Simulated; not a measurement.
# NbRh: one candidate structure, part 3 of 4

Where does NbRh go from the start given, hexagonal BN type (P6_3/mmc, No. 194)?

DFT PBE, scalar-relativistic, plane waves, PAW.

## (4) Coarse relaxation

input.yaml reads:

```yaml
crystal:
  lattice:
    - [4.3706320769, 0.0, 0.0]
    - [-2.1853160384, 3.7850784092, 0.0]
    - [0.0, 0.0, 5.2215282508]
  atoms:
    - { symbol: Nb, position: [0.3333333333, 0.6666666667, 0.25] }
    - { symbol: Nb, position: [0.6666666667, 0.3333333333, 0.75] }
    - { symbol: Rh, position: [0.3333333333, 0.6666666667, 0.75] }
    - { symbol: Rh, position: [0.6666666667, 0.3333333333, 0.25] }
basis:
  ecutwfc: 420
kpoints:
  mp_grid: { grid: [6, 6, 4] }
hamiltonian:
  xc: pbe
scf:
  occupations: { method: gaussian, width: 0.1 }
  lower_state_search: "off"
output:
  forces: true
  stress: true
  eigenvalues: true
relax:
  adjacent_minimum: "off"
  f_tol: 0.04
  max_steps: 70
  cell: { stress_tol: 0.4 }
```

Launch:

```console
> dft run input.yaml --threads 1 --pin off --max-ram 2560MiB --backend cpu --events-out ev --progress --plain --runs-dir out
```

The program printed:

```text
Warning: RAYON_NUM_THREADS=1 ignored (pool sized by the plan → 1); use --threads N
Engine: dft, aarch64-unknown-linux-gnu
Pseudopotentials: kind: paw
Pseudopotential: Nb, paw, valence charge 13, recommended cutoff 420 eV (normal), Nb.paw
Pseudopotential: Rh, paw, valence charge 17, recommended cutoff 420 eV (normal), Rh.paw
Functional definition: PBE
  parameter kappa = 0.804
  parameter beta = 0.06672455060314922
  exchange = pbe_x(kappa = kappa, mu = beta*pi^2/3)
  correlation = pbe_c(beta = beta)
Crystal: 4 atoms, lattice volume = 86.381 Å³
Basis set: ecut = 420 eV, 1715 PW (Γ), exchange–correlation on 60×60×72 points (8 copies of the dense FFT grid, shifted against one another)
Bands: 36, of which v1, the nominal top of the filled ones, is band 30 counted from 1 (29 counted from 0)
Symmetry: 24 space group operations
Space group: P63/mmc (ITA 194), of the structure as read, at distance tolerance 4.4e-5 Å
k-points: 21 of 144
Non-local potential: Nb, projectors of the file, l = 0: 3, l = 1: 2, l = 2: 2, l = 3: 1
Non-local potential: Rh, projectors of the file, l = 0: 3, l = 1: 2, l = 2: 2, l = 3: 1
PAW form: soft (Blöchl's): semilocal exchange-correlation on the pseudo side does not see the compensation charge
PAW one-centre angular grid: Nb, 590 points (default); XC on 64 Gauss nodes
PAW one-centre angular grid: Rh, 590 points (default); XC on 64 Gauss nodes
Initial density: superposition of atomic densities (neutral atoms: chi_scale 0, normalization atom), corrected by the library's trained network
Initial wavefunctions: pseudopotential atomic-orbital guess
Functional: x = pbe(κ = 0.804, μ = 0.2195149727645171), c = pbe(β = 0.06672455060314922)
SCF iter   1: F=—  HF=-21908.804668 eV  |F-HF|=—  |Δ(HF+E_count)|=         —  Δρ=6.26e-3  dr2=2.09e-2  ethr=1.77e-3  ⟨swp⟩=5.0  Hψ=2623  notcnv=0
preconditioner: auto → LDOS  [metal: Δε(μ)=0.030 eV  Ē_g=4.180 eV  σ=0.100 eV  W_gap=0.16  n_scr=22 (ndim 8)  ℏωp=21.1 eV  f_vac=0.030  D(μ)=5.72/eV (n_scr^D=58)  β→1.0]
SCF iter   2: F=—  HF=-21908.804100 eV  |F-HF|=—  |Δ(HF+E_count)|=   5.68e-4  Δρ=2.57e-3  dr2=5.71e-3  ethr=3.48e-5  ⟨swp⟩=2.3  Hψ=1341  notcnv=0
SCF iter   3: F=—  HF=-21908.803945 eV  |F-HF|=—  |Δ(HF+E_count)|=   1.55e-4  Δρ=8.97e-4  dr2=6.86e-4  ethr=9.51e-6  ⟨swp⟩=2.2  Hψ=1141  notcnv=0
SCF iter   4: F=—  HF=-21908.803941 eV  |F-HF|=—  |Δ(HF+E_count)|=   4.04e-6  Δρ=2.96e-4  dr2=7.35e-5  ethr=1.14e-6  ⟨swp⟩=2.0  Hψ=1040  notcnv=0
SCF iter   5: F=—  HF=-21908.803942 eV  |F-HF|=—  |Δ(HF+E_count)|=   1.22e-6  Δρ=9.54e-5  dr2=8.36e-6  ethr=1.23e-7  ⟨swp⟩=2.0  Hψ=1031  notcnv=0
SCF iter   6: F=—  HF=-21908.803941 eV  |F-HF|=—  |Δ(HF+E_count)|=   1.23e-6  Δρ=1.82e-5  dr2=4.99e-7  ethr=1.39e-8  ⟨swp⟩=2.0  Hψ=1033  notcnv=0
SCF iter   7: F=-21908.803941 eV  HF=-21908.803941 eV  |F-HF|=1.14e-8  |Δ(HF+E_count)|=   1.51e-7  Δρ=4.31e-6  dr2=1.33e-8  ethr=1.67e-10  ⟨swp⟩=6.4  Hψ=2829  notcnv=0
SCF 1 converged in 7 iterations: F = -21908.803941 eV  dr2 = 1.33e-8
relax step   1: F+E_penalty+E_count = -21908.80394088 eV  Δ(F+E_penalty+E_count) = +0.000e0 eV  max|allowed force component| = 4.880e-16 eV/Å  Δτ_max = 0.0000 Å  P = -1.586 GPa  Ω = 86.381 Å³  (7 SCF iters, dr2 threshold 1.00e-7 eV, accepted)
Crystal: 4 atoms, lattice volume = 84.467 Å³
Basis set: ecut = 420 eV, 1691 PW (Γ), exchange–correlation on 60×60×72 points (8 copies of the dense FFT grid, shifted against one another)
Initial density: handed on by an earlier stage of this run
Initial wavefunctions: those handed on with the density
iter 1 solved again at ethr=2.15e-5 eV; its pass at ethr=3.10e-3 eV (dr2=1.29e-2 eV) is discarded
SCF iter   1: F=—  HF=-21908.815716 eV  |F-HF|=—  |Δ(HF+E_count)|=         —  Δρ=3.36e-3  dr2=1.30e-2  ethr=2.15e-5  ⟨swp⟩=1.2  Hψ=4002  notcnv=0
preconditioner: auto → LDOS  [metal: Δε(μ)=0.020 eV  Ē_g=4.285 eV  σ=0.100 eV  W_gap=0.11  n_scr=22 (ndim 8)  ℏωp=21.4 eV  f_vac=0.024  D(μ)=5.88/eV (n_scr^D=70)  β→1.0]
SCF iter   2: F=—  HF=-21908.814299 eV  |F-HF|=—  |Δ(HF+E_count)|=   1.42e-3  Δρ=1.56e-3  dr2=1.83e-3  ethr=2.15e-5  ⟨swp⟩=2.0  Hψ=1022  notcnv=0
SCF iter   3: F=—  HF=-21908.814200 eV  |F-HF|=—  |Δ(HF+E_count)|=   9.94e-5  Δρ=4.51e-4  dr2=1.97e-4  ethr=3.04e-6  ⟨swp⟩=2.1  Hψ=1311  notcnv=0
SCF iter   4: F=—  HF=-21908.814199 eV  |F-HF|=—  |Δ(HF+E_count)|=   9.78e-7  Δρ=1.04e-4  dr2=1.11e-5  ethr=3.29e-7  ⟨swp⟩=2.2  Hψ=948  notcnv=0
SCF iter   5: F=-21908.814200 eV  HF=-21908.814200 eV  |F-HF|=1.56e-8  |Δ(HF+E_count)|=   8.44e-7  Δρ=2.10e-5  dr2=3.93e-7  ethr=6.67e-10  ⟨swp⟩=3.4  Hψ=3110  notcnv=0
SCF 2 converged in 5 iterations: F = -21908.814200 eV  dr2 = 3.93e-7
relax step   2: F+E_penalty+E_count = -21908.81419959 eV  Δ(F+E_penalty+E_count) = -1.026e-2 eV  max|allowed force component| = 2.961e-16 eV/Å  Δτ_max = 0.0000 Å  P = +1.723 GPa  Ω = 84.467 Å³  energy of the carried Pulay correction = +5.923e-4 eV  (5 SCF iters, dr2 threshold 4.00e-7 eV, accepted)
Crystal: 4 atoms, lattice volume = 85.401 Å³
iter 1 solved again at ethr=4.70e-6 eV; its pass at ethr=3.10e-3 eV (dr2=2.82e-3 eV) is discarded
SCF iter   1: F=—  HF=-21908.819546 eV  |F-HF|=—  |Δ(HF+E_count)|=         —  Δρ=1.48e-3  dr2=2.96e-3  ethr=4.70e-6  ⟨swp⟩=1.6  Hψ=3393  notcnv=0
preconditioner: auto → LDOS  [metal: Δε(μ)=0.020 eV  Ē_g=4.255 eV  σ=0.100 eV  W_gap=0.11  n_scr=22 (ndim 8)  ℏωp=21.3 eV  f_vac=0.026  D(μ)=5.96/eV (n_scr^D=70)  β→1.0]
SCF iter   2: F=—  HF=-21908.819260 eV  |F-HF|=—  |Δ(HF+E_count)|=   2.86e-4  Δρ=7.12e-4  dr2=4.09e-4  ethr=4.70e-6  ⟨swp⟩=2.0  Hψ=1022  notcnv=0
SCF iter   3: F=—  HF=-21908.819220 eV  |F-HF|=—  |Δ(HF+E_count)|=   3.95e-5  Δρ=1.96e-4  dr2=4.38e-5  ethr=6.82e-7  ⟨swp⟩=2.0  Hψ=1004  notcnv=0
SCF iter   4: F=—  HF=-21908.819236 eV  |F-HF|=—  |Δ(HF+E_count)|=   1.58e-5  Δρ=4.58e-5  dr2=3.13e-6  ethr=7.29e-8  ⟨swp⟩=2.0  Hψ=837  notcnv=0
SCF iter   5: F=-21908.819236 eV  HF=-21908.819236 eV  |F-HF|=3.93e-9  |Δ(HF+E_count)|=   2.40e-7  Δρ=8.47e-6  dr2=7.46e-8  ethr=6.67e-10  ⟨swp⟩=5.0  Hψ=2865  notcnv=0
SCF 3 converged in 5 iterations: F = -21908.819236 eV  dr2 = 7.46e-8
relax step   3: F+E_penalty+E_count = -21908.81923601 eV  Δ(F+E_penalty+E_count) = -5.036e-3 eV  max|allowed force component| = 3.215e-16 eV/Å  Δτ_max = 0.0000 Å  P = +0.145 GPa  Ω = 85.401 Å³  energy of the carried Pulay correction = +3.009e-4 eV  (5 SCF iters, dr2 threshold 4.00e-7 eV, accepted)
Initial wavefunctions: pseudopotential atomic-orbital guess (no wavefunctions were taken with the density)
iter 1 solved again at ethr=9.99e-8 eV; its pass at ethr=3.10e-3 eV (dr2=5.99e-5 eV) is discarded
SCF iter   1: F=—  HF=-21908.818898 eV  |F-HF|=—  |Δ(HF+E_count)|=         —  Δρ=3.72e-5  dr2=2.61e-7  ethr=9.99e-8  ⟨swp⟩=4.0  Hψ=4813  notcnv=0
preconditioner: auto → LDOS  [metal: Δε(μ)=0.018 eV  Ē_g=4.246 eV  σ=0.100 eV  W_gap=0.10  n_scr=22 (ndim 8)  ℏωp=21.3 eV  f_vac=0.026  D(μ)=5.95/eV (n_scr^D=70)  β→1.0]
SCF iter   2: F=—  HF=-21908.818909 eV  |F-HF|=—  |Δ(HF+E_count)|=   1.14e-5  Δρ=1.03e-5  dr2=5.07e-8  ethr=4.36e-10  ⟨swp⟩=2.0  Hψ=1401  notcnv=0
SCF iter   3: F=—  HF=-21908.818909 eV  |F-HF|=—  |Δ(HF+E_count)|=   1.28e-8  Δρ=3.59e-6  dr2=1.40e-8  ethr=8.45e-11  ⟨swp⟩=2.2  Hψ=1392  notcnv=0
SCF iter   4: F=-21908.818909 eV  HF=-21908.818909 eV  |F-HF|=3.02e-10  |Δ(HF+E_count)|=  7.93e-10  Δρ=1.30e-6  dr2=1.54e-9  ethr=4.27e-12  ⟨swp⟩=2.6  Hψ=2601  notcnv=0
SCF 4 converged in 4 iterations: F = -21908.818909 eV  dr2 = 1.54e-9
relax step   4: F+E_penalty+E_count = -21908.81890936 eV  Δ(F+E_penalty+E_count) = +3.266e-4 eV  max|allowed force component| = 2.984e-16 eV/Å  Δτ_max = 0.0000 Å  P = +0.147 GPa  Ω = 85.401 Å³  stress off target by 2.99e-1 GPa  SCF on the basis re-selected at this cell (its energy is not comparable with the rows above)  (4 SCF iters)
basis re-selected at this cell: Δ(F+E_penalty+E_count) = +3.266e-4 eV, ΔP = +0.002 GPa vs the last step (what re-selecting the basis moved, of the pressure what is left beyond the Pulay correction that the steps carried, after the strain that the cell walked since its last selection, with what the two solves' SCF thresholds leave and, on support functions, any second-order correction that the steps lacked; it is no measure of the basis error at this ecutwfc). This SCF's stress stands 2.99e-1 GPa from its target on what of the cell is left free (relax.cell.stress_tol is 4.00e-1 GPa) and its largest allowed force component is 2.98e-16 eV/Å (relax.f_tol is 4.00e-2 eV/Å): within both
SCF converged after 4 iterations
Free energy (F): -21908.818909 eV
Harris-Foulkes:  -21908.818909 eV  (|F-HF|=3.02e-10)
Internal energy: -21908.789171 eV  (E = F + TS)
E sigma→0 (E₀):  -21908.804040 eV
Entropy (-TS):   -0.029738 eV (-7.435 meV/atom)
Fermi energy:    14.157808 eV
--- Per-component energies (eV) ---
  E_band       = -709.939826
  E_kinetic    = 1933.126545
  E_local      = -6800.253954  (includes V_loc(G=0)·N_el)
  E_nonlocal   = 953.994358
  E_hartree    = 2471.413813
  E_xc         = -791.717835
  E_vxc        = -978.643103  (∫ρ·V_xc dr)
  E_paw        = -13322.588339  (= ΣΔE_a)
  E_vpaw       = -760.995314  (= ΣTr[D̂ρ^β])
  E_aug_tail   = 0.001770  (compensation charges beyond the density's cutoff)
  E_ewald      = -6352.765530
  E_smearing   = -0.029738  (= −TS)
  E_closure    = 0.000000  (closes the sum)
  Σ components = -21908.818909   (vs F -21908.818909, Δ=0.00e0)
--- Forces (eV/Å), atoms counted from 1 ---
  atom   1  Nb    -0.00000000     0.00000000     0.00000000
  atom   2  Nb     0.00000000    -0.00000000     0.00000000
  atom   3  Rh     0.00000000     0.00000000     0.00000000
  atom   4  Rh    -0.00000000    -0.00000000     0.00000000
  max |Σ_I F_I| component: 7.40e-17 eV/Å
--- Stress (GPa, compression-positive) ---
        0.299207      -0.000000       0.000000
       -0.000000       0.299207       0.000000
        0.000000       0.000000      -0.158219
  P = ⅓ Tr σ = 0.1467 GPa (1.467 kbar)
--- Band table (eV; the first three rows and the last of 21) ---
  k-point 0: bands = ["-64.6003", "-64.5980", "-41.3038", "-41.2907", "-32.5906", "-32.5612", "-32.5401", "-32.5401", "-32.5278", "-32.5278", "-17.4528", "-17.3610", "-17.3610", "-17.3458", "-17.3206", "-17.3206", "8.2186", "9.4706", "9.6738", "9.6738", "10.5110", "11.3586", "11.4455", "11.4455", "11.5559", "11.5559", "11.8981", "11.8981", "13.6612", "13.6612", "13.9898", "13.9898", "14.8034", "15.4728", "15.4728", "16.4437"]
  k-point 1: bands = ["-64.5999", "-64.5983", "-41.3037", "-41.2944", "-32.5785", "-32.5577", "-32.5382", "-32.5382", "-32.5296", "-32.5296", "-17.4632", "-17.3879", "-17.3557", "-17.3557", "-17.3271", "-17.3271", "8.7661", "9.8780", "10.0300", "10.0300", "10.5398", "11.3889", "11.3889", "11.5204", "11.5204", "11.5894", "12.0556", "12.0556", "13.4575", "13.4575", "13.5541", "13.5541", "13.9413", "15.4092", "15.4092", "16.1004"]
  k-point 2: bands = ["-64.5991", "-64.5991", "-41.3008", "-41.3008", "-32.5603", "-32.5603", "-32.5339", "-32.5339", "-32.5339", "-32.5339", "-17.4518", "-17.4518", "-17.3420", "-17.3420", "-17.3420", "-17.3420", "9.7592", "9.7592", "10.8646", "10.8646", "10.8646", "10.8646", "11.2973", "11.2973", "11.7830", "11.7830", "11.7830", "11.7830", "13.2687", "13.2687", "13.2687", "13.2687", "14.2380", "14.2380", "15.5700", "15.5700"]
  k-point 20: bands = ["-64.5989", "-64.5989", "-41.3077", "-41.3077", "-32.5599", "-32.5599", "-32.5372", "-32.5372", "-32.5158", "-32.5158", "-17.4748", "-17.4748", "-17.3433", "-17.3433", "-17.3291", "-17.3291", "9.9060", "9.9060", "10.4221", "10.4221", "10.9302", "10.9302", "10.9956", "10.9956", "11.3185", "11.3185", "12.2649", "12.2649", "13.2185", "13.2185", "14.6221", "14.6221", "14.9640", "14.9640", "16.7747", "16.7747"]
--- Relaxed structure (3 steps of the walk, 3 accepted, 1 SCFs on fresh bases) ---
  F+E_penalty+E_count = -21908.81890936 eV   max|allowed force component| = 2.984e-16 eV/Å   (the final SCF, on the basis selected at the relaxed cell)
  cell:  # Å, volume = 85.4012 Å³
    - [4.3761736581332285, -2.89040312645213e-11, 0.0]
    - [-2.1880868290415827, 3.7898775593301055, 0.0]
    - [0.0, 0.0, 5.149250576100153]
  atoms:
    - { symbol: Nb, position: [0.3333333333333333, 0.6666666666666665, 0.24999999999999994] }
    - { symbol: Nb, position: [0.6666666666666666, 0.33333333333333326, 0.75] }
    - { symbol: Rh, position: [0.3333333333333333, 0.6666666666666665, 0.75] }
    - { symbol: Rh, position: [0.6666666666666666, 0.33333333333333326, 0.24999999999999994] }
```

Run time: 14 s. Hardware: 1 thread of Arm Neoverse V2, shared host; peak memory 0.37 GiB.

Step by step:

| step | E - E(step 1) (eV/cell) | largest force component (eV/Å) | pressure (GPa) | volume (Å³) |
| --- | --- | --- | --- | --- |
| 1 | 0.0000 | 0.0000 | -1.59 | 86.38 |
| 2 | -0.0103 | 0.0000 | 1.72 | 84.47 |
| 3 | -0.0153 | 0.0000 | 0.15 | 85.40 |
| 4 | -0.0150 | 0.0000 | 0.15 | 85.40 |

Step 1 is the start. Step 4 repeats the geometry before it on a plane-wave basis chosen anew for that cell, so its energy need not be comparable with the rows above.

|  | before | after | change |
| --- | --- | --- | --- |
| a (Å) | 4.371 | 4.376 | +0.1 % |
| b (Å) | 4.371 | 4.376 | +0.1 % |
| c (Å) | 5.222 | 5.149 | -1.4 % |
| volume (Å³/atom) | 21.60 | 21.35 | -1.1 % |
| shortest distance (Å) | 2.523 | 2.527 | +0.1 % |
| space group (0.01 Å) | P6_3/mmc | P6_3/mmc | same |

Forces and stress were held to the start's 24 operations: a distortion of lower symmetry was not tested.

(Continued in part 4 of 4.)
